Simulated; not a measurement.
# An O vacancy in wurtzite ZnO, 95 atoms, charge 0, part 3 of 4

PAW. Earlier steps stand in the parts before.

**4. Nudged elastic band for the jump**

The input, in.yaml:

```yaml
crystal:
  lattice:
    - [9.689772, 0.000000, 0.000000]
    - [0.000000, 11.188785, 0.000000]
    - [0.000000, 0.000000, 10.429038]
  atoms:
    - { symbol: Zn, position: [0.167780, 0.082875, 0.249674] }
    - { symbol: Zn, position: [0.167601, 0.083056, 0.748635] }
    - { symbol: Zn, position: [0.000386, 0.332737, 0.248914] }
    - { symbol: Zn, position: [0.000254, 0.332860, 0.749276] }
    # ... 12 atom lines left out here ...
    - { symbol: Zn, position: [0.500094, 0.583122, 0.273822] }
    # ... 17 atom lines left out here ...
    - { symbol: Zn, position: [0.500132, 0.436732, 0.492023] }
    # ... 1 atom line left out here ...
    - { symbol: Zn, position: [0.350968, 0.656659, 0.492295] }
    # ... 5 atom lines left out here ...
    - { symbol: Zn, position: [0.649695, 0.656994, 0.492485] }
    # ... 15 atom lines left out here ...
    - { symbol: O, position: [0.500372, 0.421470, 0.193379] }
    # ... 1 atom line left out here ...
    - { symbol: O, position: [0.338120, 0.664000, 0.193681] }
    # ... 5 atom lines left out here ...
    - { symbol: O, position: [0.662454, 0.663819, 0.194067] }
    - { symbol: O, position: [0.664861, 0.665145, 0.682954] }
    # ... 10 atom lines left out here ...
    - { symbol: O, position: [0.337828, 0.337881, 0.439930] }
    # ... 12 atom lines left out here ...
    - { symbol: O, position: [0.829381, 0.584276, 0.439893] }
    # ... 3 atom lines left out here ...
  symmetry: { detect: false }
kpoints:
  mp_grid: { grid: [1, 1, 1], shift: [0.25, 0.25, 0.25] }
hamiltonian:
  xc: pbesol
scf:
  occupations: { method: fermi_dirac, width: 0.01 }
neb:
  images: 5
  f_tol: 0.06
  max_iterations: 90
  relax_end_points: true
  final_atoms:
    - { symbol: Zn, position: [0.167780, 0.082875, 0.249674] }
    - { symbol: Zn, position: [0.167601, 0.083056, 0.748635] }
    - { symbol: Zn, position: [0.000386, 0.332737, 0.248914] }
    - { symbol: Zn, position: [0.000254, 0.332860, 0.749276] }
    # ... 12 atom lines left out here ...
    - { symbol: Zn, position: [0.500094, 0.583122, 0.273822] }
    # ... 17 atom lines left out here ...
    - { symbol: Zn, position: [0.500132, 0.436732, 0.492023] }
    # ... 1 atom line left out here ...
    - { symbol: Zn, position: [0.350968, 0.656659, 0.492295] }
    # ... 5 atom lines left out here ...
    - { symbol: Zn, position: [0.649695, 0.656994, 0.492485] }
    # ... 15 atom lines left out here ...
    - { symbol: O, position: [0.500372, 0.421470, 0.193379] }
    # ... 1 atom line left out here ...
    - { symbol: O, position: [0.338120, 0.664000, 0.193681] }
    # ... 5 atom lines left out here ...
    - { symbol: O, position: [0.500000, 0.583330, 0.438730] }
    - { symbol: O, position: [0.664861, 0.665145, 0.682954] }
    # ... 10 atom lines left out here ...
    - { symbol: O, position: [0.337828, 0.337881, 0.439930] }
    # ... 12 atom lines left out here ...
    - { symbol: O, position: [0.829381, 0.584276, 0.439893] }
    # ... 3 atom lines left out here ...
```

On the command line:

```bash
dft run in.yaml --threads 4 --pin off --max-ram 61750MiB --runs-dir r --events-out ev --progress --plain --backend cuda --devices 0, --max-vram 37GiB
```

Output:

```text
Pseudopotentials: kind: paw
Functional definition: PBEsol
  exchange = pbesol_x
  correlation = pbesol_c
parallel-image band execution: 3 concurrent image workers
NEB image 0
Crystal: 95 atoms, lattice volume = 1130.683 Å³
Basis set: ecut = 420 eV, 22135 PW (Γ), exchange–correlation on 144×150×144 points (8 copies of the dense FFT grid, shifted against one another)
Bands: 524, of which v1, the nominal top of the filled ones, is band 429 counted from 1 (428 counted from 0)
Symmetry: 1 space group operations
k-points: 1
Non-local potential: Zn, projectors of the file, l = 0: 2, l = 1: 2, l = 2: 3, l = 3: 1
Non-local potential: O, projectors of the file, l = 0: 2, l = 1: 2, l = 2: 1
PAW form: soft (Blöchl's): semilocal exchange-correlation on the pseudo side does not see the compensation charge
PAW frozen core: Zn, regenerated for the run's functional, and the local potential with it (the file was generated under x = pbe(κ = 0.804, μ = 0.2195149727645171), c = pbe(β = 0.06672455060314922))
PAW frozen core: O, regenerated for the run's functional, and the local potential with it (the file was generated under x = pbe(κ = 0.804, μ = 0.2195149727645171), c = pbe(β = 0.06672455060314922))
PAW one-centre angular grid: Zn, 590 points (default); XC on 64 Gauss nodes
PAW one-centre angular grid: O, 110 points (default); XC on 64 Gauss nodes
Initial density: superposition of atomic densities (neutral atoms: chi_scale 0, normalization atom), corrected by the library's trained network
Initial wavefunctions: pseudopotential atomic-orbital guess
Functional: x = pbesol(κ = 0.804, μ = 0.12345679012345678), c = pbesol(β = 0.046)
SCF iter   1: F=—  HF=-183860.745717 eV  |F-HF|=—  |Δ(HF+E_count)|=         —  Δρ=1.55e-2  dr2=2.23e0  ethr=1.77e-3  ⟨swp⟩=6.0  Hψ=1903  notcnv=0
preconditioner: auto → Resta (q_TF=auto, 2.606 Å⁻¹)  ε∞=7.7  [insulator: Δε(μ)=1.614 eV  Ē_g=12.463 eV  σ=0.010 eV  W_gap=1.00  n_scr=336 (ndim 8)  ℏωp=32.3 eV  f_vac=0.033  D(μ)=0.00/eV (n_scr^D=0)  ε∞_Penn≈7.7]
SCF iter   2: F=—  HF=-183860.176770 eV  |F-HF|=—  |Δ(HF+E_count)|=   5.69e-1  Δρ=2.16e-3  dr2=6.38e-2  ethr=2.60e-4  ⟨swp⟩=3.0  Hψ=1004  notcnv=0  defer=88
SCF iter   3: F=—  HF=-183860.172417 eV  |F-HF|=—  |Δ(HF+E_count)|=   4.35e-3  Δρ=1.23e-3  dr2=3.00e-2  ethr=7.44e-6  ⟨swp⟩=2.0  Hψ=444  notcnv=0  defer=88
SCF iter   4: F=—  HF=-183860.170031 eV  |F-HF|=—  |Δ(HF+E_count)|=   2.39e-3  Δρ=6.61e-4  dr2=2.92e-3  ethr=3.50e-6  ⟨swp⟩=3.0  Hψ=826  notcnv=0  defer=88
SCF iter   5: F=—  HF=-183860.164962 eV  |F-HF|=—  |Δ(HF+E_count)|=   5.07e-3  Δρ=2.04e-4  dr2=5.05e-4  ethr=3.40e-7  ⟨swp⟩=2.0  Hψ=825  notcnv=0  defer=88
SCF iter   6: F=—  HF=-183860.165147 eV  |F-HF|=—  |Δ(HF+E_count)|=   1.86e-4  Δρ=1.17e-4  dr2=1.40e-4  ethr=5.89e-8  ⟨swp⟩=2.0  Hψ=819  notcnv=0  defer=88
SCF iter   7: F=—  HF=-183860.165123 eV  |F-HF|=—  |Δ(HF+E_count)|=   2.43e-5  Δρ=2.58e-5  dr2=7.53e-6  ethr=1.63e-8  ⟨swp⟩=2.0  Hψ=863  notcnv=0  defer=88
SCF iter   8: F=—  HF=-183860.168369 eV  |F-HF|=—  |Δ(HF+E_count)|=   3.25e-3  Δρ=1.05e-5  dr2=1.42e-6  ethr=8.77e-10  ⟨swp⟩=2.0  Hψ=953  notcnv=0  defer=88
SCF iter   9: F=—  HF=-183860.168370 eV  |F-HF|=—  |Δ(HF+E_count)|=   1.02e-6  Δρ=8.88e-6  dr2=7.31e-7  ethr=1.65e-10  ⟨swp⟩=2.0  Hψ=865  notcnv=0  defer=88
SCF iter  10: F=—  HF=-183860.168370 eV  |F-HF|=—  |Δ(HF+E_count)|=   1.34e-7  Δρ=3.67e-6  dr2=1.10e-7  ethr=8.52e-11  ⟨swp⟩=2.0  Hψ=864  notcnv=0  defer=88
SCF iter  11: F=-183860.168370 eV  HF=-183860.168370 eV  |F-HF|=1.16e-8  |Δ(HF+E_count)|=   1.61e-8  Δρ=1.53e-6  dr2=2.37e-8  ethr=1.17e-11  ⟨swp⟩=4.0  Hψ=1755  notcnv=0
SCF 1 converged in 11 iterations: F = -183860.168370 eV  dr2 = 2.37e-8
NSCF: frozen V_eff on 1 k-points
NEB image 6
SCF iter   1: F=—  HF=-183858.475245 eV  |F-HF|=—  |Δ(HF+E_count)|=         —  Δρ=1.57e-2  dr2=2.24e0  ethr=1.77e-3  ⟨swp⟩=6.0  Hψ=2165  notcnv=0  defer=3
preconditioner: auto → Resta (q_TF=auto, 2.606 Å⁻¹)  ε∞=7.7  [insulator: Δε(μ)=1.162 eV  Ē_g=12.486 eV  σ=0.010 eV  W_gap=1.00  n_scr=336 (ndim 8)  ℏωp=32.3 eV  f_vac=0.032  D(μ)=0.00/eV (n_scr^D=0)  ε∞_Penn≈7.7]
SCF iter   2: F=—  HF=-183857.878921 eV  |F-HF|=—  |Δ(HF+E_count)|=   5.96e-1  Δρ=2.17e-3  dr2=3.87e-2  ethr=2.61e-4  ⟨swp⟩=2.0  Hψ=1002  notcnv=0  defer=88
SCF iter   3: F=—  HF=-183857.878945 eV  |F-HF|=—  |Δ(HF+E_count)|=   2.43e-5  Δρ=1.24e-3  dr2=1.92e-2  ethr=4.51e-6  ⟨swp⟩=2.0  Hψ=872  notcnv=0  defer=88
SCF iter   4: F=—  HF=-183857.880056 eV  |F-HF|=—  |Δ(HF+E_count)|=   1.11e-3  Δρ=6.59e-4  dr2=4.71e-3  ethr=2.24e-6  ⟨swp⟩=2.0  Hψ=872  notcnv=0  defer=88
SCF iter   5: F=—  HF=-183857.880579 eV  |F-HF|=—  |Δ(HF+E_count)|=   5.22e-4  Δρ=1.67e-4  dr2=5.52e-4  ethr=5.49e-7  ⟨swp⟩=2.0  Hψ=865  notcnv=0  defer=88
SCF iter   6: F=—  HF=-183857.874856 eV  |F-HF|=—  |Δ(HF+E_count)|=   5.72e-3  Δρ=1.33e-4  dr2=1.59e-4  ethr=6.43e-8  ⟨swp⟩=2.0  Hψ=865  notcnv=0  defer=88
SCF iter   7: F=—  HF=-183857.874815 eV  |F-HF|=—  |Δ(HF+E_count)|=   4.07e-5  Δρ=2.25e-5  dr2=6.35e-6  ethr=1.85e-8  ⟨swp⟩=2.0  Hψ=865  notcnv=0  defer=88
NSCF: frozen V_eff on 1 k-points
NEB end point (image 0): max|allowed force component| = 1.431e-2 eV/Å (the criterion of neb.relax_end_points is 1.200e-2)
NEB end point (image 6): max|allowed force component| = 5.668e0 eV/Å (the criterion of neb.relax_end_points is 1.200e-2)
NEB image 0, for its relaxation
Initial density: handed on by an earlier stage of this run
Initial wavefunctions: those handed on with the density
[... from here the SCF cycle lines were not kept, up to the last twenty ...]
preconditioner: auto → Resta (q_TF=auto, 2.606 Å⁻¹)  ε∞=7.7  [insulator: Δε(μ)=1.756 eV  Ē_g=12.506 eV  σ=0.010 eV  W_gap=1.00  n_scr=336 (ndim 8)  ℏωp=32.3 eV  f_vac=0.029  D(μ)=0.00/eV (n_scr^D=0)  ε∞_Penn≈7.7]
NEB image 0, for its relaxation
NEB image 0
NSCF: frozen V_eff on 1 k-points
NEB end point (image 0): relaxed in 6 SCF iterations, 0.000027 eV lower, largest move of an atom 0.001 Å; not tested for a saddle point
NEB image 6, for its relaxation
preconditioner: auto → Resta (q_TF=auto, 2.606 Å⁻¹)  ε∞=7.7  [insulator: Δε(μ)=1.177 eV  Ē_g=12.529 eV  σ=0.010 eV  W_gap=1.00  n_scr=336 (ndim 8)  ℏωp=32.3 eV  f_vac=0.028  D(μ)=0.00/eV (n_scr^D=0)  ε∞_Penn≈7.7]
NEB image 6, for its relaxation
preconditioner: auto → Resta (q_TF=auto, 2.606 Å⁻¹)  ε∞=7.7  [insulator: Δε(μ)=1.457 eV  Ē_g=12.522 eV  σ=0.010 eV  W_gap=1.00  n_scr=336 (ndim 8)  ℏωp=32.3 eV  f_vac=0.028  D(μ)=0.00/eV (n_scr^D=0)  ε∞_Penn≈7.7]
NEB image 6, for its relaxation
preconditioner: auto → Resta (q_TF=auto, 2.606 Å⁻¹)  ε∞=7.7  [insulator: Δε(μ)=1.835 eV  Ē_g=12.510 eV  σ=0.010 eV  W_gap=1.00  n_scr=336 (ndim 8)  ℏωp=32.3 eV  f_vac=0.029  D(μ)=0.00/eV (n_scr^D=0)  ε∞_Penn≈7.7]
NEB image 6, for its relaxation
preconditioner: auto → Resta (q_TF=auto, 2.606 Å⁻¹)  ε∞=7.7  [insulator: Δε(μ)=1.742 eV  Ē_g=12.506 eV  σ=0.010 eV  W_gap=1.00  n_scr=336 (ndim 8)  ℏωp=32.3 eV  f_vac=0.029  D(μ)=0.00/eV (n_scr^D=0)  ε∞_Penn≈7.7]
NEB image 6, for its relaxation
preconditioner: auto → Resta (q_TF=auto, 2.606 Å⁻¹)  ε∞=7.7  [insulator: Δε(μ)=1.767 eV  Ē_g=12.505 eV  σ=0.010 eV  W_gap=1.00  n_scr=336 (ndim 8)  ℏωp=32.3 eV  f_vac=0.029  D(μ)=0.00/eV (n_scr^D=0)  ε∞_Penn≈7.7]
NEB image 6, for its relaxation
preconditioner: auto → Resta (q_TF=auto, 2.606 Å⁻¹)  ε∞=7.7  [insulator: Δε(μ)=1.749 eV  Ē_g=12.506 eV  σ=0.010 eV  W_gap=1.00  n_scr=336 (ndim 8)  ℏωp=32.3 eV  f_vac=0.029  D(μ)=0.00/eV (n_scr^D=0)  ε∞_Penn≈7.7]
NEB image 6
preconditioner: auto → Resta (q_TF=auto, 2.606 Å⁻¹)  ε∞=7.7  [insulator: Δε(μ)=1.750 eV  Ē_g=12.506 eV  σ=0.010 eV  W_gap=1.00  n_scr=336 (ndim 8)  ℏωp=32.3 eV  f_vac=0.029  D(μ)=0.00/eV (n_scr^D=0)  ε∞_Penn≈7.7]
NSCF: frozen V_eff on 1 k-points
NEB end point (image 6): relaxed in 48 SCF iterations, 2.288148 eV lower, largest move of an atom 0.385 Å; not tested for a saddle point
NEB image 1
preconditioner: auto → Resta (q_TF=auto, 2.606 Å⁻¹)  ε∞=7.7  [insulator: Δε(μ)=1.277 eV  Ē_g=12.459 eV  σ=0.010 eV  W_gap=1.00  n_scr=336 (ndim 8)  ℏωp=32.3 eV  f_vac=0.033  D(μ)=0.00/eV (n_scr^D=0)  ε∞_Penn≈7.7]
NEB image 2
preconditioner: auto → Resta (q_TF=auto, 2.606 Å⁻¹)  ε∞=7.7  [insulator: Δε(μ)=0.965 eV  Ē_g=12.479 eV  σ=0.010 eV  W_gap=1.00  n_scr=336 (ndim 8)  ℏωp=32.3 eV  f_vac=0.032  D(μ)=0.00/eV (n_scr^D=0)  ε∞_Penn≈7.7]
NEB image 3
preconditioner: auto → Resta (q_TF=auto, 2.606 Å⁻¹)  ε∞=7.7  [insulator: Δε(μ)=0.701 eV  Ē_g=12.499 eV  σ=0.010 eV  W_gap=1.00  n_scr=336 (ndim 8)  ℏωp=32.3 eV  f_vac=0.032  D(μ)=0.00/eV (n_scr^D=0)  ε∞_Penn≈7.7]
NEB image 4
preconditioner: auto → Resta (q_TF=auto, 2.606 Å⁻¹)  ε∞=7.7  [insulator: Δε(μ)=0.949 eV  Ē_g=12.477 eV  σ=0.010 eV  W_gap=1.00  n_scr=336 (ndim 8)  ℏωp=32.3 eV  f_vac=0.032  D(μ)=0.00/eV (n_scr^D=0)  ε∞_Penn≈7.7]
NEB image 5
preconditioner: auto → Resta (q_TF=auto, 2.606 Å⁻¹)  ε∞=7.7  [insulator: Δε(μ)=1.303 eV  Ē_g=12.457 eV  σ=0.010 eV  W_gap=1.00  n_scr=336 (ndim 8)  ℏωp=32.3 eV  f_vac=0.032  D(μ)=0.00/eV (n_scr^D=0)  ε∞_Penn≈7.7]
NEB iter   1: max|band force component| = 1.146e2 eV/Å  barrier→ = 36.6029 eV  barrier← = 36.6009 eV  Δτ_max = 0.1980 Å  (82 SCF iters)
[... from here on, the SCF cycles and remarks between the steps are left out ...]
NEB iter   2: max|band force component| = 1.756e1 eV/Å  barrier→ = 6.2944 eV  barrier← = 6.2923 eV  Δτ_max = 0.0912 Å  (55 SCF iters)
NEB iter   3: max|band force component| = 1.192e1 eV/Å  barrier→ = 4.7160 eV  barrier← = 4.7139 eV  Δτ_max = 0.1369 Å  (48 SCF iters)
NEB iter   4: max|band force component| = 4.984e0 eV/Å  barrier→ = 3.0148 eV  barrier← = 3.0128 eV  Δτ_max = 0.0743 Å  (49 SCF iters)
NEB iter   5: max|band force component| = 2.349e0 eV/Å  barrier→ = 2.5301 eV  barrier← = 2.5281 eV  Δτ_max = 0.0875 Å  (44 SCF iters)
NEB iter   6: max|band force component| = 9.523e-1 eV/Å  barrier→ = 2.3558 eV  barrier← = 2.3538 eV  Δτ_max = 0.0751 Å  (42 SCF iters)
NEB iter   7: max|band force component| = 8.413e-1 eV/Å  barrier→ = 2.3089 eV  barrier← = 2.3069 eV  CI = image 3  Δτ_max = 0.1899 Å  (40 SCF iters)
NEB iter   8: max|band force component| = 3.539e-1 eV/Å  barrier→ = 2.4672 eV  barrier← = 2.4651 eV  CI = image 3  Δτ_max = 0.1217 Å  (47 SCF iters)
NEB iter   9: max|band force component| = 2.582e-1 eV/Å  barrier→ = 2.4731 eV  barrier← = 2.4710 eV  CI = image 3  Δτ_max = 0.0414 Å  (46 SCF iters)
NEB iter  10: max|band force component| = 1.195e-1 eV/Å  barrier→ = 2.4585 eV  barrier← = 2.4564 eV  CI = image 3  Δτ_max = 0.0387 Å  (40 SCF iters)
NEB iter  11: max|band force component| = 1.079e-1 eV/Å  barrier→ = 2.4549 eV  barrier← = 2.4528 eV  CI = image 3  Δτ_max = 0.0261 Å  (39 SCF iters)
NEB iter  12: max|band force component| = 4.747e-2 eV/Å  barrier→ = 2.4545 eV  barrier← = 2.4524 eV  CI = image 3  CI's point: of higher order  Δτ_max = 0.2000 Å  (304 SCF iters)
NEB iter  13: max|band force component| = 9.699e-1 eV/Å  barrier→ = 2.4466 eV  barrier← = 2.4445 eV  CI = image 3  Δτ_max = 0.0593 Å  (45 SCF iters)
NEB iter  14: max|band force component| = 5.775e-1 eV/Å  barrier→ = 2.4490 eV  barrier← = 2.4469 eV  CI = image 3  Δτ_max = 0.0743 Å  (39 SCF iters)
NEB iter  15: max|band force component| = 1.467e-1 eV/Å  barrier→ = 2.4456 eV  barrier← = 2.4435 eV  CI = image 3  Δτ_max = 0.0498 Å  (39 SCF iters)
NEB iter  16: max|band force component| = 4.149e-2 eV/Å  barrier→ = 2.4448 eV  barrier← = 2.4427 eV  CI = image 3  Δτ_max = 0.0046 Å  (37 SCF iters)
NEB iter  17: max|band force component| = 4.149e-2 eV/Å  barrier→ = 2.4446 eV  barrier← = 2.4426 eV  CI = image 3  Δτ_max = 0.0000 Å  (361 SCF iters)
SCF converged after 7 iterations
Free energy (F): -183857.723774 eV
Harris-Foulkes:  -183857.723774 eV  (|F-HF|=1.39e-8)
Internal energy: -183857.723774 eV  (E = F + TS)
E sigma→0 (E₀):  -183857.723774 eV
Fermi energy:    8.611504 eV
--- Per-component energies (eV) ---
  E_band       = 1463.322274
  E_kinetic    = 14481.862298
  E_local      = -95904.582200  (includes V_loc(G=0)·N_el)
  E_nonlocal   = 32051.199060
  E_hartree    = 39342.283599
  E_xc         = -9889.476493
  E_vxc        = -6857.592156  (∫ρ·V_xc dr)
  E_paw        = -93303.901378  (= ΣΔE_a)
  E_vpaw       = -20992.215705  (= ΣTr[D̂ρ^β])
  E_aug_tail   = 0.097801  (compensation charges beyond the density's cutoff)
  E_ewald      = -70675.138030
  E_core_change = 39.931568  (= ΣΔE_core)
  E_smearing   = -0.000000  (= −TS)
  E_closure    = -0.000000  (closes the sum)
  Σ components = -183857.723774   (vs F -183857.723774, Δ=0.00e0)
--- Forces (eV/Å), atoms counted from 1 ---
  atom   1  Zn     0.00021691     0.00020948    -0.00026708
  atom   2  Zn    -0.00025796     0.00037572    -0.00124242
[... 14 atoms left out ...]
  atom  17  Zn     0.00604606     0.00217946    -0.00635104
[... 3 atoms left out ...]
  atom  21  Zn    -0.00253169    -0.00281939     0.00391184
[... 1 atom left out ...]
  atom  23  Zn    -0.00219532     0.00136086     0.00231250
[... 11 atoms left out ...]
  atom  35  Zn    -0.00072427     0.00316436    -0.00268448
[... 1 atom left out ...]
  atom  37  Zn     0.00176271    -0.00196719    -0.00138824
[... 5 atoms left out ...]
  atom  43  Zn     0.00173243     0.00284568     0.00221967
[... 15 atoms left out ...]
  atom  59  O      0.00027150    -0.00047786     0.00205470
[... 1 atom left out ...]
  atom  61  O     -0.00412509    -0.00129854     0.00181083
[... 5 atoms left out ...]
  atom  67  O      0.00604530    -0.00062008     0.00008191
  atom  68  O      0.00174257    -0.00042510     0.00047732
[... 10 atoms left out ...]
  atom  79  O     -0.00036841    -0.00136201    -0.00019835
[... 12 atoms left out ...]
  atom  92  O     -0.00376685    -0.00094330    -0.00012144
[... 3 atoms left out ...]
  max |Σ_I F_I| component: 5.06e-5 eV/Å
--- Band table (eV) ---
  k-point 0: bands = [... 417 lower levels ..., "6.5288", "6.5442", "6.6023", "6.6480", "6.6865", "6.7397", "6.7696", "6.8184", "6.8773", "6.9540", "7.0337", "8.1676", "9.0554", "9.5829", "9.9316", "10.3015", "10.5590", "10.7353", "10.7739", "11.1173", "11.2993", "11.5024", "11.6016", "11.7153", ... 83 higher levels ...]
--- NEB band (7 images, 17 band iterations, 1357 SCF iterations, 54 more in tests of the images' electronic states and relaxations of end points) ---
  forward barrier  = 2.444623 eV
  backward barrier = 2.442557 eV
  lagrangian_above_aufbau_ev (what the smearing adds, to first order; not taken off the barriers): saddle image -0.000000 eV, end points -0.000000 and -0.000000 eV
  climbing image's point = a first-order saddle point (lowest curvatures found: -2.56 and 0.29 eV/Å²)
  energies are F+E_penalty+E_count in eV, relative to image 0
  image     s (Å)  Δ vs image 0  max|band force component| (eV/Å)
      0    0.0000      0.000000                                 —
      1    0.7963      0.738570                          8.896e-3
      2    1.5926      1.831060                          3.445e-2
  *   3    2.3834      2.444623                          6.908e-3
      4    3.0300      1.745849                          3.791e-2
      5    3.6726      0.434829                          4.149e-2
      6    4.3152      0.002067                                 —
  saddle-point geometry (image 3):
  cell:  # Å, volume = 1130.6827 Å³
    - [9.689772, 0.0, 0.0]
    - [0.0, 11.188785, 0.0]
    - [0.0, 0.0, 10.429038]
  atoms:
    - { symbol: Zn, position: [0.1624262489587032, 0.08248295171876156, 0.24791527328902674] }
    - { symbol: Zn, position: [0.16860836737638685, 0.08507984427601462, 0.7494022979567209] }
[... 14 atoms left out ...]
    - { symbol: Zn, position: [0.47887465069191965, 0.5773120580892773, 0.21537349954331844] }
[... 17 atoms left out ...]
    - { symbol: Zn, position: [0.5078110081074014, 0.40452914677466817, 0.5008908089620802] }
[... 1 atom left out ...]
    - { symbol: Zn, position: [0.3196923756324041, 0.6804557290976775, 0.5075590904996096] }
[... 5 atoms left out ...]
    - { symbol: Zn, position: [0.6806448910570705, 0.6702220163122932, 0.5007653808961747] }
[... 15 atoms left out ...]
    - { symbol: O, position: [0.49288101076160784, 0.4081265918490642, 0.18112365193884405] }
[... 1 atom left out ...]
    - { symbol: O, position: [0.3162243663871824, 0.6675164369843771, 0.1830678547008314] }
[... 6 atoms left out ...]
    - { symbol: O, position: [0.6683951217062192, 0.6675526677187911, 0.6851458226476663] }
[... 10 atoms left out ...]
    - { symbol: O, position: [0.33874228166730114, 0.33717457438536685, 0.43674900687905005] }
[... 12 atoms left out ...]
    - { symbol: O, position: [0.8521513594237766, 0.5835490248426483, 0.44539368222528275] }
[... 3 atoms left out; the next input holds them all, rounded ...]
```

Run time: 3.3 min. Hardware: 1 × NVIDIA H100 80GB HBM3 with 4 threads of AMD EPYC 7R13, shared host; peak host memory 2.3 GiB.

Images of the final band:

```
image  path (Å)  energy (eV)  O67: x      y  z (Å)
    0      0.00        0.000   6.419  7.427  2.024
    1      0.80        0.739   6.276  7.336  2.467
    2      1.59        1.831   6.118  7.199  3.107
    3      2.38        2.445   5.881  6.868  3.556
    4      3.03        1.746   5.550  6.569  3.949
    5      3.67        0.435   5.116  6.557  4.297
    6      4.32        0.002   4.868  6.543  4.512
```

At the highest image the nearest atoms to O67 are Zn17 at 1.85 Å, Zn43 at 1.92 Å, Zn21 at 2.12 Å, Zn23 at 2.46 Å, O92 at 2.64 Å.

The barrier read from these images is 2.44 eV, at the single k point (¼, ¼, ¼) in a cell of 95 atoms.

(Part 3 of 4 ends here.)
